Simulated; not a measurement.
# TbSbO4: what a guessed cell relaxes into

The task: take a trial cell of TbSbO4 to zero force and stress.

Program: an electronic-structure code. Level of theory: DFT PBE, scalar-relativistic, plane waves, PAW; 4f electrons in the core of a trivalent norm-conserving potential. These are calculated values, not measurements.

1 further run of the same task is left out (it didn't finish).

### 1 Starting point

The structure is cubic, space group F-43m (No. 216). The conventional cell has a = 6.998 Å, b = 6.998 Å, c = 6.998 Å, α = 90.00°, β = 90.00°, γ = 90.00°. Tb (site symmetry -43m) is surrounded by 12 O at 2.91 Å and 4 Sb at 3.03 Å. Sb (site symmetry -43m) has 12 O at 2.90 Å and 4 Tb at 3.03 Å in its first shell of neighbours. Around O (site symmetry 3m) lie 6 O at 2.43 to 2.51 Å and 3 Sb at 2.90 Å and 3 Tb at 2.91 Å.

Structure file:

```cif
data_structure
_symmetry_space_group_name_H-M 'F-43m'
_symmetry_Int_Tables_number 216
_cell_length_a 6.9977
_cell_length_b 6.9977
_cell_length_c 6.9977
_cell_angle_alpha 90.000
_cell_angle_beta 90.000
_cell_angle_gamma 90.000
_cell_volume 342.67
loop_
_atom_site_label
_atom_site_type_symbol
_atom_site_symmetry_multiplicity
_atom_site_Wyckoff_symbol
_atom_site_fract_x
_atom_site_fract_y
_atom_site_fract_z
_atom_site_occupancy
Tb1 Tb 4 a 0.00000 0.00000 0.00000 1
Sb1 Sb 4 c 0.25000 0.25000 0.25000 1
O1 O 16 e 0.62300 0.12300 0.12300 1
```

A structure generator made this guess: species swapped into a database cell of LuNi4Sn (F-43m, No. 216), with Tb on the Lu sites, O on the Ni sites and Sb on the Sn sites. The dimensions are guesses.

### 2 A first look at the guess

input.yaml

```yaml
crystal:
  lattice:
    - [0.0, 3.49887174, 3.49887174]
    - [3.49887174, 0.0, 3.49887174]
    - [3.49887174, 3.49887174, 0.0]
  atoms:
    - { symbol: Tb, position: [0.0, 0.0, 0.0] }
    - { symbol: Sb, position: [0.75, 0.75, 0.75] }
    - { symbol: O, position: [0.37699999, 0.37699999, 0.86900002] }
    - { symbol: O, position: [0.37699999, 0.86900002, 0.37699999] }
    - { symbol: O, position: [0.86900002, 0.37699999, 0.37699999] }
    - { symbol: O, position: [0.37699999, 0.37699999, 0.37699999] }
basis:
  ecutwfc: 690
kpoints:
  mp_grid: { grid: [4, 4, 4] }
hamiltonian:
  xc: pbe
  pseudopotentials:
    kind: paw
    paw: { Tb: "pseudopotentials/pbe/nc/lanthanide_3plus/Tb.nc.paw" }
scf:
  occupations: { method: gaussian, width: 0.1 }
  lower_state_search: "off"
output:
  forces: true
  stress: true
  eigenvalues: true
```

The run is started by

```bash
$ dft run input.yaml --threads 1 --pin off --max-ram 2560MiB --backend cpu --events-out ev --progress --plain --runs-dir out
```

Log (excerpt; [...] marks lines left out):

```text
Warning: RAYON_NUM_THREADS=1 ignored (pool sized by the plan → 1); use --threads N
Tb: read from a norm-conserving record beside PAW files; such a site has no one-centre terms, and under a hybrid no exact exchange with its core (scaled_semilocal), whatever hamiltonian.pseudopotentials.frozen_core_exchange says
[...]
Pseudopotentials: kind: paw
Pseudopotential: Tb, nc, valence charge 11, recommended cutoff 680.284656 eV (normal), <dir>
Pseudopotential: Sb, paw, valence charge 15, recommended cutoff 420 eV (normal), Sb.paw
Pseudopotential: O, paw, valence charge 6, recommended cutoff 420 eV (normal), O.paw
Functional definition: PBE
[...]
Crystal: 6 atoms, lattice volume = 85.667 Å³
[...]
SCF converged after 9 iterations
Free energy (F): -9903.523888 eV
[...]
E sigma→0 (E₀):  -9903.500768 eV
Entropy (-TS):   -0.046239 eV (-7.706 meV/atom)
Fermi energy:    9.271562 eV
[...]
--- Forces (eV/Å), atoms counted from 1 ---
  atom   1  Tb    -0.00000000     0.00000000     0.00000000
  atom   2  Sb     0.00000000    -0.00000000     0.00000000
  atom   3  O      0.24264132     0.24264132    -0.24264132
  atom   4  O      0.24264132    -0.24264132     0.24264132
  atom   5  O     -0.24264132     0.24264132     0.24264132
  atom   6  O     -0.24264132    -0.24264132    -0.24264132
[...]
--- Stress (GPa, compression-positive) ---
      -11.029444      -0.000000       0.000000
        0.000000     -11.029444      -0.000000
        0.000000      -0.000000     -11.029444
  P = ⅓ Tr σ = -11.0294 GPa (-110.294 kbar)
--- Band table (eV; the first three rows and the last of 8) ---
[...]
```

It took 4.5 s on 1 thread of Arm Neoverse V1, shared host; peak memory 0.34 GiB.

From the probe: pressure -11.0 GPa, largest force 0.42 eV/Å, gap on this mesh none (metal). A guess like this is first relaxed loosely on the coarse mesh.

### 3 Rough relaxation on the coarse mesh

Edit input.yaml of step 2 so:

```diff
@@ -28 +28,6 @@
   eigenvalues: true
+relax:
+  adjacent_minimum: "off"
+  f_tol: 0.04
+  max_steps: 70
+  cell: { stress_tol: 0.4 }
```

The run is started by

```bash
$ dft run input.yaml --threads 1 --pin off --max-ram 2560MiB --backend cpu --events-out ev --progress --plain --runs-dir out
```

Log:

```text
Warning: RAYON_NUM_THREADS=1 ignored (pool sized by the plan → 1); use --threads N
Tb: read from a norm-conserving record beside PAW files; such a site has no one-centre terms, and under a hybrid no exact exchange with its core (scaled_semilocal), whatever hamiltonian.pseudopotentials.frozen_core_exchange says
Engine: dft, aarch64-unknown-linux-gnu
Pseudopotentials: kind: paw
Pseudopotential: Tb, nc, valence charge 11, recommended cutoff 680.284656 eV (normal), <dir>
Pseudopotential: Sb, paw, valence charge 15, recommended cutoff 420 eV (normal), Sb.paw
Pseudopotential: O, paw, valence charge 6, recommended cutoff 420 eV (normal), O.paw
Functional definition: PBE
  parameter kappa = 0.804
  parameter beta = 0.06672455060314922
  exchange = pbe_x(kappa = kappa, mu = beta*pi^2/3)
  correlation = pbe_c(beta = beta)
Crystal: 6 atoms, lattice volume = 85.667 Å³
Basis set: ecut = 690 eV, 3527 PW (Γ), exchange–correlation on 90×90×90 points (8 copies of the dense FFT grid, shifted against one another)
Bands: 31, of which v1, the nominal top of the filled ones, is band 25 counted from 1 (24 counted from 0)
Symmetry: 24 space group operations
Space group: F-43m (ITA 216), of the structure as read, at distance tolerance 4.4e-5 Å
k-points: 8 of 64 (time reversal used)
Non-local potential: Tb, projectors of the file, l = 0: 2, l = 1: 2, l = 2: 2, l = 3: 1
Non-local potential: Sb, projectors of the file, l = 0: 2, l = 1: 2, l = 2: 2, l = 3: 2
Non-local potential: O, projectors of the file, l = 0: 2, l = 1: 2, l = 2: 1
PAW form: soft (Blöchl's): semilocal exchange-correlation on the pseudo side does not see the compensation charge
PAW one-centre angular grid: Sb, 590 points (default); XC on 64 Gauss nodes
PAW one-centre angular grid: O, 110 points (default); XC on 64 Gauss nodes
Initial density: superposition of atomic densities (chi_scale 0.1, normalization cell, long waves kept (reshape's long-wave potential 0.05 eV rms))
Initial wavefunctions: pseudopotential atomic-orbital guess
Functional: x = pbe(κ = 0.804, μ = 0.2195149727645171), c = pbe(β = 0.06672455060314922)
SCF iter   1: F=—  HF=-9904.884634 eV  |F-HF|=—  |Δ(HF+E_count)|=         —  Δρ=7.43e-2  dr2=5.28e0  ethr=3.10e-3  ⟨swp⟩=6.1  Hψ=1145  notcnv=0
preconditioner: auto → Kerker (q_TF=auto, 2.494 Å⁻¹)  [metal: Δε(μ)=0.031 eV  Ē_g=10.721 eV  σ=0.100 eV  W_gap=0.17  n_scr=14 (ndim 8)  ℏωp=24.7 eV  f_vac=0.000  D(μ)=10.49/eV (n_scr^D=168)]
SCF iter   2: F=—  HF=-9903.961851 eV  |F-HF|=—  |Δ(HF+E_count)|=   9.23e-1  Δρ=2.59e-2  dr2=1.21e0  ethr=3.10e-3  ⟨swp⟩=3.0  Hψ=573  notcnv=0  defer=1
SCF iter   3: F=—  HF=-9903.597992 eV  |F-HF|=—  |Δ(HF+E_count)|=   3.64e-1  Δρ=1.05e-2  dr2=2.11e-1  ethr=2.41e-3  ⟨swp⟩=3.5  Hψ=427  notcnv=0  defer=1
SCF iter   4: F=—  HF=-9903.525195 eV  |F-HF|=—  |Δ(HF+E_count)|=   7.28e-2  Δρ=3.54e-3  dr2=1.17e-2  ethr=4.22e-4  ⟨swp⟩=3.0  Hψ=535  notcnv=0  defer=1
SCF iter   5: F=—  HF=-9903.523993 eV  |F-HF|=—  |Δ(HF+E_count)|=   1.20e-3  Δρ=7.38e-4  dr2=8.79e-4  ethr=2.33e-5  ⟨swp⟩=1.9  Hψ=297  notcnv=0  defer=1
SCF iter   6: F=—  HF=-9903.523838 eV  |F-HF|=—  |Δ(HF+E_count)|=   1.55e-4  Δρ=3.94e-4  dr2=1.39e-4  ethr=1.76e-6  ⟨swp⟩=3.4  Hψ=438  notcnv=0  defer=1
SCF iter   7: F=—  HF=-9903.523831 eV  |F-HF|=—  |Δ(HF+E_count)|=   7.17e-6  Δρ=5.87e-5  dr2=2.80e-6  ethr=2.78e-7  ⟨swp⟩=2.5  Hψ=445  notcnv=0  defer=1
SCF iter   8: F=—  HF=-9903.523888 eV  |F-HF|=—  |Δ(HF+E_count)|=   5.69e-5  Δρ=2.25e-5  dr2=4.46e-7  ethr=5.60e-9  ⟨swp⟩=3.0  Hψ=452  notcnv=0  defer=1
SCF iter   9: F=-9903.523888 eV  HF=-9903.523888 eV  |F-HF|=5.18e-8  |Δ(HF+E_count)|=   2.39e-8  Δρ=7.38e-6  dr2=6.68e-8  ethr=2.00e-10  ⟨swp⟩=9.0  Hψ=1179  notcnv=0
SCF 1 converged in 9 iterations: F = -9903.523888 eV  dr2 = 6.68e-8
relax step   1: F+E_penalty+E_count = -9903.52388771 eV  Δ(F+E_penalty+E_count) = +0.000e0 eV  max|allowed force component| = 2.426e-1 eV/Å  Δτ_max = 0.0000 Å  P = -11.029 GPa  Ω = 85.667 Å³  (9 SCF iters, dr2 threshold 1.00e-7 eV, accepted)
Crystal: 6 atoms, lattice volume = 73.752 Å³
Basis set: ecut = 690 eV, 3071 PW (Γ), exchange–correlation on 90×90×90 points (8 copies of the dense FFT grid, shifted against one another)
Initial density: handed on by an earlier stage of this run
Initial wavefunctions: those handed on with the density
iter 1 solved again at ethr=1.58e-4 eV; its pass at ethr=3.10e-3 eV (dr2=7.88e-2 eV) is discarded
SCF iter   1: F=—  HF=-9903.970902 eV  |F-HF|=—  |Δ(HF+E_count)|=         —  Δρ=9.74e-3  dr2=7.95e-2  ethr=1.58e-4  ⟨swp⟩=2.0  Hψ=1452  notcnv=0
preconditioner: auto → Kerker (q_TF=auto, 2.557 Å⁻¹)  [metal: Δε(μ)=0.063 eV  Ē_g=11.314 eV  σ=0.100 eV  W_gap=0.34  n_scr=14 (ndim 8)  ℏωp=26.7 eV  f_vac=0.000  D(μ)=7.17/eV (n_scr^D=88)]
SCF iter   2: F=—  HF=-9903.959093 eV  |F-HF|=—  |Δ(HF+E_count)|=   1.18e-2  Δρ=4.67e-3  dr2=1.70e-2  ethr=1.58e-4  ⟨swp⟩=1.2  Hψ=250  notcnv=0
SCF iter   3: F=—  HF=-9903.955477 eV  |F-HF|=—  |Δ(HF+E_count)|=   3.62e-3  Δρ=1.60e-3  dr2=1.80e-3  ethr=3.40e-5  ⟨swp⟩=2.4  Hψ=381  notcnv=0
SCF iter   4: F=—  HF=-9903.955277 eV  |F-HF|=—  |Δ(HF+E_count)|=   2.00e-4  Δρ=3.93e-4  dr2=1.45e-4  ethr=3.60e-6  ⟨swp⟩=2.2  Hψ=365  notcnv=0
SCF iter   5: F=—  HF=-9903.955336 eV  |F-HF|=—  |Δ(HF+E_count)|=   5.88e-5  Δρ=9.74e-5  dr2=1.44e-5  ethr=2.90e-7  ⟨swp⟩=2.6  Hψ=395  notcnv=0
SCF iter   6: F=-9903.955332 eV  HF=-9903.955333 eV  |F-HF|=3.01e-7  |Δ(HF+E_count)|=   2.94e-6  Δρ=2.54e-5  dr2=3.84e-7  ethr=1.20e-9  ⟨swp⟩=6.9  Hψ=1463  notcnv=0
SCF 2 converged in 6 iterations: F = -9903.955332 eV  dr2 = 3.84e-7
relax step   2: F+E_penalty+E_count = -9903.95533230 eV  Δ(F+E_penalty+E_count) = -4.314e-1 eV  max|allowed force component| = 3.696e-2 eV/Å  Δτ_max = 0.0467 Å  P = +2.557 GPa  Ω = 73.752 Å³  energy of the carried Pulay correction = +4.846e-4 eV  (6 SCF iters, dr2 threshold 6.00e-7 eV, accepted)
Crystal: 6 atoms, lattice volume = 75.726 Å³
Basis set: ecut = 690 eV, 3119 PW (Γ), exchange–correlation on 90×90×90 points (8 copies of the dense FFT grid, shifted against one another)
iter 1 solved again at ethr=5.68e-6 eV; its pass at ethr=3.10e-3 eV (dr2=2.84e-3 eV) is discarded
SCF iter   1: F=—  HF=-9903.967627 eV  |F-HF|=—  |Δ(HF+E_count)|=         —  Δρ=1.66e-3  dr2=2.74e-3  ethr=5.68e-6  ⟨swp⟩=2.6  Hψ=1415  notcnv=0
preconditioner: auto → Kerker (q_TF=auto, 2.546 Å⁻¹)  [metal: Δε(μ)=0.064 eV  Ē_g=11.254 eV  σ=0.100 eV  W_gap=0.33  n_scr=14 (ndim 8)  ℏωp=26.3 eV  f_vac=0.000  D(μ)=6.26/eV (n_scr^D=64)]
SCF iter   2: F=—  HF=-9903.967192 eV  |F-HF|=—  |Δ(HF+E_count)|=   4.35e-4  Δρ=8.95e-4  dr2=7.65e-4  ethr=5.48e-6  ⟨swp⟩=1.0  Hψ=248  notcnv=0
SCF iter   3: F=—  HF=-9903.967036 eV  |F-HF|=—  |Δ(HF+E_count)|=   1.56e-4  Δρ=2.77e-4  dr2=4.65e-5  ethr=1.53e-6  ⟨swp⟩=2.2  Hψ=373  notcnv=0
SCF iter   4: F=—  HF=-9903.967096 eV  |F-HF|=—  |Δ(HF+E_count)|=   5.98e-5  Δρ=7.83e-5  dr2=5.21e-6  ethr=9.30e-8  ⟨swp⟩=2.9  Hψ=381  notcnv=0
iter 5 did not close the SCF: its close was put off for the readings that it lacked (scf_convergence_deferred on its scf_iter line)
SCF iter   5: F=-9903.967095 eV  HF=-9903.967096 eV  |F-HF|=4.49e-7  |Δ(HF+E_count)|=   9.14e-8  Δρ=2.02e-5  dr2=5.97e-7  ethr=1.04e-8  ⟨swp⟩=2.9  Hψ=470  notcnv=0
SCF iter   6: F=-9903.967095 eV  HF=-9903.967095 eV  |F-HF|=1.59e-8  |Δ(HF+E_count)|=   1.18e-7  Δρ=5.39e-6  dr2=2.26e-8  ethr=1.19e-9  ⟨swp⟩=4.8  Hψ=1161  notcnv=0
SCF 3 converged in 6 iterations: F = -9903.967095 eV  dr2 = 2.26e-8
relax step   3: F+E_penalty+E_count = -9903.96709548 eV  Δ(F+E_penalty+E_count) = -1.176e-2 eV  max|allowed force component| = 2.384e-2 eV/Å  Δτ_max = 0.0063 Å  P = -0.597 GPa  Ω = 75.726 Å³  energy of the carried Pulay correction = +3.994e-4 eV  (6 SCF iters, dr2 threshold 6.00e-7 eV, accepted)
Crystal: 6 atoms, lattice volume = 75.345 Å³
iter 1 solved again at ethr=4.31e-7 eV; its pass at ethr=3.10e-3 eV (dr2=2.15e-4 eV) is discarded
SCF iter   1: F=—  HF=-9903.968100 eV  |F-HF|=—  |Δ(HF+E_count)|=         —  Δρ=4.65e-4  dr2=1.65e-4  ethr=4.31e-7  ⟨swp⟩=2.9  Hψ=1249  notcnv=0
preconditioner: auto → Kerker (q_TF=auto, 2.548 Å⁻¹)  [metal: Δε(μ)=0.054 eV  Ē_g=11.271 eV  σ=0.100 eV  W_gap=0.28  n_scr=14 (ndim 8)  ℏωp=26.4 eV  f_vac=0.000  D(μ)=6.44/eV (n_scr^D=64)]
SCF iter   2: F=—  HF=-9903.968078 eV  |F-HF|=—  |Δ(HF+E_count)|=   2.24e-5  Δρ=2.12e-4  dr2=3.69e-5  ethr=3.31e-7  ⟨swp⟩=1.0  Hψ=248  notcnv=0
SCF iter   3: F=—  HF=-9903.968071 eV  |F-HF|=—  |Δ(HF+E_count)|=   7.24e-6  Δρ=6.69e-5  dr2=2.59e-6  ethr=7.37e-8  ⟨swp⟩=2.5  Hψ=384  notcnv=0
iter 4 did not close the SCF: its close was put off for the readings that it lacked (scf_convergence_deferred on its scf_iter line)
SCF iter   4: F=-9903.968070 eV  HF=-9903.968070 eV  |F-HF|=5.28e-8  |Δ(HF+E_count)|=   1.43e-7  Δρ=1.46e-5  dr2=1.66e-7  ethr=5.18e-9  ⟨swp⟩=2.0  Hψ=346  notcnv=0
iter 5 did not close the SCF: its close was put off for the readings that it lacked (scf_convergence_deferred on its scf_iter line)
SCF iter   5: F=-9903.968070 eV  HF=-9903.968071 eV  |F-HF|=1.48e-8  |Δ(HF+E_count)|=   1.10e-8  Δρ=3.76e-6  dr2=1.97e-8  ethr=3.32e-10  ⟨swp⟩=2.1  Hψ=396  notcnv=0
SCF iter   6: F=-9903.968071 eV  HF=-9903.968071 eV  |F-HF|=7.29e-10  |Δ(HF+E_count)|=   3.12e-9  Δρ=1.07e-6  dr2=8.59e-10  ethr=3.95e-11  ⟨swp⟩=3.1  Hψ=841  notcnv=0
SCF 4 converged in 6 iterations: F = -9903.968071 eV  dr2 = 8.59e-10
relax step   4: F+E_penalty+E_count = -9903.96807050 eV  Δ(F+E_penalty+E_count) = -9.750e-4 eV  max|allowed force component| = 3.064e-3 eV/Å  Δτ_max = 0.0025 Å  P = -0.016 GPa  Ω = 75.345 Å³  energy of the carried Pulay correction = +4.156e-4 eV  (6 SCF iters, dr2 threshold 6.00e-7 eV, accepted)
Initial wavefunctions: pseudopotential atomic-orbital guess (no wavefunctions were taken with the density)
iter 1 solved again at ethr=1.05e-7 eV; its pass at ethr=3.10e-3 eV (dr2=5.25e-5 eV) is discarded
SCF iter   1: F=—  HF=-9903.967804 eV  |F-HF|=—  |Δ(HF+E_count)|=         —  Δρ=2.95e-5  dr2=4.15e-8  ethr=1.05e-7  ⟨swp⟩=4.4  Hψ=1886  notcnv=0
preconditioner: auto → Kerker (q_TF=auto, 2.548 Å⁻¹)  [metal: Δε(μ)=0.056 eV  Ē_g=11.272 eV  σ=0.100 eV  W_gap=0.29  n_scr=14 (ndim 8)  ℏωp=26.4 eV  f_vac=0.000  D(μ)=6.38/eV (n_scr^D=64)]
SCF iter   2: F=—  HF=-9903.967863 eV  |F-HF|=—  |Δ(HF+E_count)|=   5.88e-5  Δρ=1.53e-5  dr2=1.15e-8  ethr=8.29e-11  ⟨swp⟩=3.2  Hψ=510  notcnv=0
iter 3 did not close the SCF: its close was put off for the readings that it lacked (scf_convergence_deferred on its scf_iter line)
SCF iter   3: F=-9903.967863 eV  HF=-9903.967863 eV  |F-HF|=4.22e-10  |Δ(HF+E_count)|=   1.16e-7  Δρ=1.18e-6  dr2=7.64e-10  ethr=2.29e-11  ⟨swp⟩=2.8  Hψ=453  notcnv=0
iter 4 did not close the SCF: its close was put off for the readings that it lacked (scf_convergence_deferred on its scf_iter line)
SCF iter   4: F=-9903.967863 eV  HF=-9903.967863 eV  |F-HF|=2.73e-11  |Δ(HF+E_count)|=  2.36e-11  Δρ=3.48e-7  dr2=5.11e-11  ethr=1.53e-12  ⟨swp⟩=2.8  Hψ=428  notcnv=0
iter 5 did not close the SCF: its close was put off for the readings that it lacked (scf_convergence_deferred on its scf_iter line)
SCF iter   5: F=-9903.967863 eV  HF=-9903.967863 eV  |F-HF|=1.27e-11  |Δ(HF+E_count)|=  2.00e-11  Δρ=2.13e-7  dr2=9.47e-12  ethr=1.00e-12  ⟨swp⟩=1.0  Hψ=248  notcnv=0
iter 6 did not close the SCF: its close was put off for the readings that it lacked (scf_convergence_deferred on its scf_iter line)
SCF iter   6: F=-9903.967863 eV  HF=-9903.967863 eV  |F-HF|=1.82e-12  |Δ(HF+E_count)|=  1.46e-11  Δρ=6.35e-8  dr2=1.39e-12  ethr=1.00e-12  ⟨swp⟩=1.1  Hψ=249  notcnv=0
SCF iter   7: F=-9903.967863 eV  HF=-9903.967863 eV  |F-HF|=0.00e0  |Δ(HF+E_count)|=  1.82e-12  Δρ=1.37e-8  dr2=1.04e-13  ethr=1.00e-12  ⟨swp⟩=3.1  Hψ=762  notcnv=0
SCF 5 converged in 7 iterations: F = -9903.967863 eV  dr2 = 1.04e-13
relax step   5: F+E_penalty+E_count = -9903.96786315 eV  Δ(F+E_penalty+E_count) = +2.074e-4 eV  max|allowed force component| = 3.053e-3 eV/Å  Δτ_max = 0.0000 Å  P = -0.018 GPa  Ω = 75.345 Å³  stress off target by 1.80e-2 GPa  SCF on the basis re-selected at this cell (its energy is not comparable with the rows above)  (7 SCF iters)
basis re-selected at this cell: Δ(F+E_penalty+E_count) = +2.074e-4 eV, ΔP = -0.002 GPa vs the last step (what re-selecting the basis moved, of the pressure what is left beyond the Pulay correction that the steps carried, after the strain that the cell walked since its last selection, with what the two solves' SCF thresholds leave and, on support functions, any second-order correction that the steps lacked; it is no measure of the basis error at this ecutwfc). This SCF's stress stands 1.80e-2 GPa from its target on what of the cell is left free (relax.cell.stress_tol is 4.00e-1 GPa) and its largest allowed force component is 3.05e-3 eV/Å (relax.f_tol is 4.00e-2 eV/Å): within both
SCF converged after 7 iterations
Free energy (F): -9903.967863 eV
Harris-Foulkes:  -9903.967863 eV  (|F-HF|=0.00e0)
Internal energy: -9903.935950 eV  (E = F + TS)
E sigma→0 (E₀):  -9903.951907 eV
Entropy (-TS):   -0.031913 eV (-5.319 meV/atom)
Fermi energy:    11.325100 eV
--- Per-component energies (eV) ---
  E_band       = -182.913004
  E_kinetic    = 1167.660938
  E_local      = -2656.289583  (includes V_loc(G=0)·N_el)
  E_nonlocal   = 587.180725
  E_hartree    = 1005.019335
  E_xc         = -722.826459
  E_vxc        = -664.678985  (∫ρ·V_xc dr)
  E_paw        = -5199.825640  (= ΣΔE_a)
  E_vpaw       = -626.825754  (= ΣTr[D̂ρ^β])
  E_aug_tail   = 0.000991  (compensation charges beyond the density's cutoff)
  E_ewald      = -4084.856259
  E_smearing   = -0.031913  (= −TS)
  E_closure    = -0.000000  (closes the sum)
  Σ components = -9903.967863   (vs F -9903.967863, Δ=0.00e0)
--- Forces (eV/Å), atoms counted from 1 ---
  atom   1  Tb    -0.00000000     0.00000000    -0.00000000
  atom   2  Sb     0.00000000    -0.00000000    -0.00000000
  atom   3  O      0.00305331     0.00305331    -0.00305331
  atom   4  O      0.00305331    -0.00305331     0.00305331
  atom   5  O     -0.00305331     0.00305331     0.00305331
  atom   6  O     -0.00305331    -0.00305331    -0.00305331
  max |Σ_I F_I| component: 2.25e-16 eV/Å
--- Stress (GPa, compression-positive) ---
       -0.018023       0.000000       0.000000
        0.000000      -0.018023       0.000000
        0.000000       0.000000      -0.018023
  P = ⅓ Tr σ = -0.0180 GPa (-0.180 kbar)
--- Band table (eV; the first three rows and the last of 8) ---
  k-point 0: bands = ["-34.7664", "-18.7423", "-18.7423", "-18.7423", "-18.6985", "-18.6985", "-11.4708", "-11.4708", "-11.4708", "-7.8394", "-5.1005", "-5.1005", "-5.1005", "2.3375", "5.7366", "5.7515", "5.7515", "5.7515", "6.9991", "6.9991", "10.8190", "10.8190", "10.8190", "11.0843", "11.0843", "11.0843", "12.2432", "12.2432", "12.2432", "16.5288", "16.5288"]
  k-point 1: bands = ["-34.7656", "-18.7408", "-18.7408", "-18.7369", "-18.6987", "-18.6987", "-11.5776", "-11.4797", "-11.4797", "-7.4718", "-5.4615", "-5.1197", "-5.1197", "1.8821", "5.9140", "5.9140", "6.0595", "7.3073", "7.4153", "7.4153", "9.9598", "9.9598", "10.3842", "10.8354", "11.2331", "11.4724", "11.4724", "12.2003", "12.2003", "16.1259", "16.1259"]
  k-point 2: bands = ["-34.7648", "-18.7393", "-18.7393", "-18.7314", "-18.6989", "-18.6989", "-11.6760", "-11.4885", "-11.4885", "-6.9328", "-6.0003", "-5.1398", "-5.1398", "1.6827", "6.2368", "6.2368", "6.3286", "7.8999", "7.8999", "8.5590", "8.9490", "8.9490", "9.5754", "10.8519", "11.5323", "11.7400", "11.7400", "12.3567", "12.3567", "15.5315", "15.6406"]
  k-point 7: bands = ["-34.7643", "-18.7384", "-18.7364", "-18.7291", "-18.7002", "-18.6982", "-11.5924", "-11.5887", "-11.5380", "-6.4516", "-6.4165", "-5.2113", "-5.1234", "1.4750", "5.9635", "6.5319", "7.3766", "8.2045", "8.4207", "8.5113", "8.6522", "9.1840", "9.6934", "10.0525", "11.0629", "11.2709", "11.3428", "12.6148", "13.2555", "14.9825", "15.8025"]
--- Relaxed structure (4 steps of the walk, 4 accepted, 1 SCFs on fresh bases) ---
  F+E_penalty+E_count = -9903.96786315 eV   max|allowed force component| = 3.053e-3 eV/Å   (the final SCF, on the basis selected at the relaxed cell)
  cell:  # Å, volume = 75.3449 Å³
    - [-6.732260298463297e-33, 3.3522871532202125, 3.3522871532202125]
    - [3.3522871532202125, -3.337468681546612e-33, 3.3522871532202125]
    - [3.3522871532202125, 3.3522871532202125, -9.228992594582138e-33]
  atoms:
    - { symbol: Tb, position: [2.59280771575633e-17, 2.5783470252416626e-17, 2.4988132274109905e-17] }
    - { symbol: Sb, position: [0.7499999999999998, 0.7499999999999998, 0.7499999999999998] }
    - { symbol: O, position: [0.3734597664176552, 0.3734597664176552, 0.8796207007470339] }
    - { symbol: O, position: [0.3734597664176552, 0.8796207007470339, 0.3734597664176552] }
    - { symbol: O, position: [0.8796207007470339, 0.3734597664176552, 0.3734597664176552] }
    - { symbol: O, position: [0.3734597664176552, 0.3734597664176552, 0.3734597664176552] }
```

Run time: 23 s. Hardware: 1 thread of Arm Neoverse V1, shared host; peak memory 0.36 GiB.

The steps of the relaxation:

```
step  E - E(step 1) (eV/cell)  largest force component (eV/Å)  pressure (GPa)  volume (Å³)
   1                   0.0000                          0.2426          -11.03        85.67
   2                  -0.4314                          0.0370            2.56        73.75
   3                  -0.4432                          0.0238           -0.60        75.73
   4                  -0.4442                          0.0031           -0.02        75.34
   5                  -0.4440                          0.0031           -0.02        75.34
```

Step 1 is the start. Step 5 repeats the geometry before it on a plane-wave basis chosen anew for that cell, so its energy need not be comparable with the rows above.

Lengths and angles in the start's conventional setting:

|  | before | after | change |
| --- | --- | --- | --- |
| a (Å) | 6.998 | 6.705 | -4.2 % |
| b (Å) | 6.998 | 6.705 | -4.2 % |
| c (Å) | 6.998 | 6.705 | -4.2 % |
| volume (Å³/atom) | 14.28 | 12.56 | -12.0 % |
| shortest distance (Å) | 2.434 | 2.341 | -3.8 % |
| space group (0.01 Å) | F-43m | F-43m | same |

The run keeps the 24 symmetry operations of the start, so it could not have lowered the symmetry.

(Continued in part 2 of 2.)
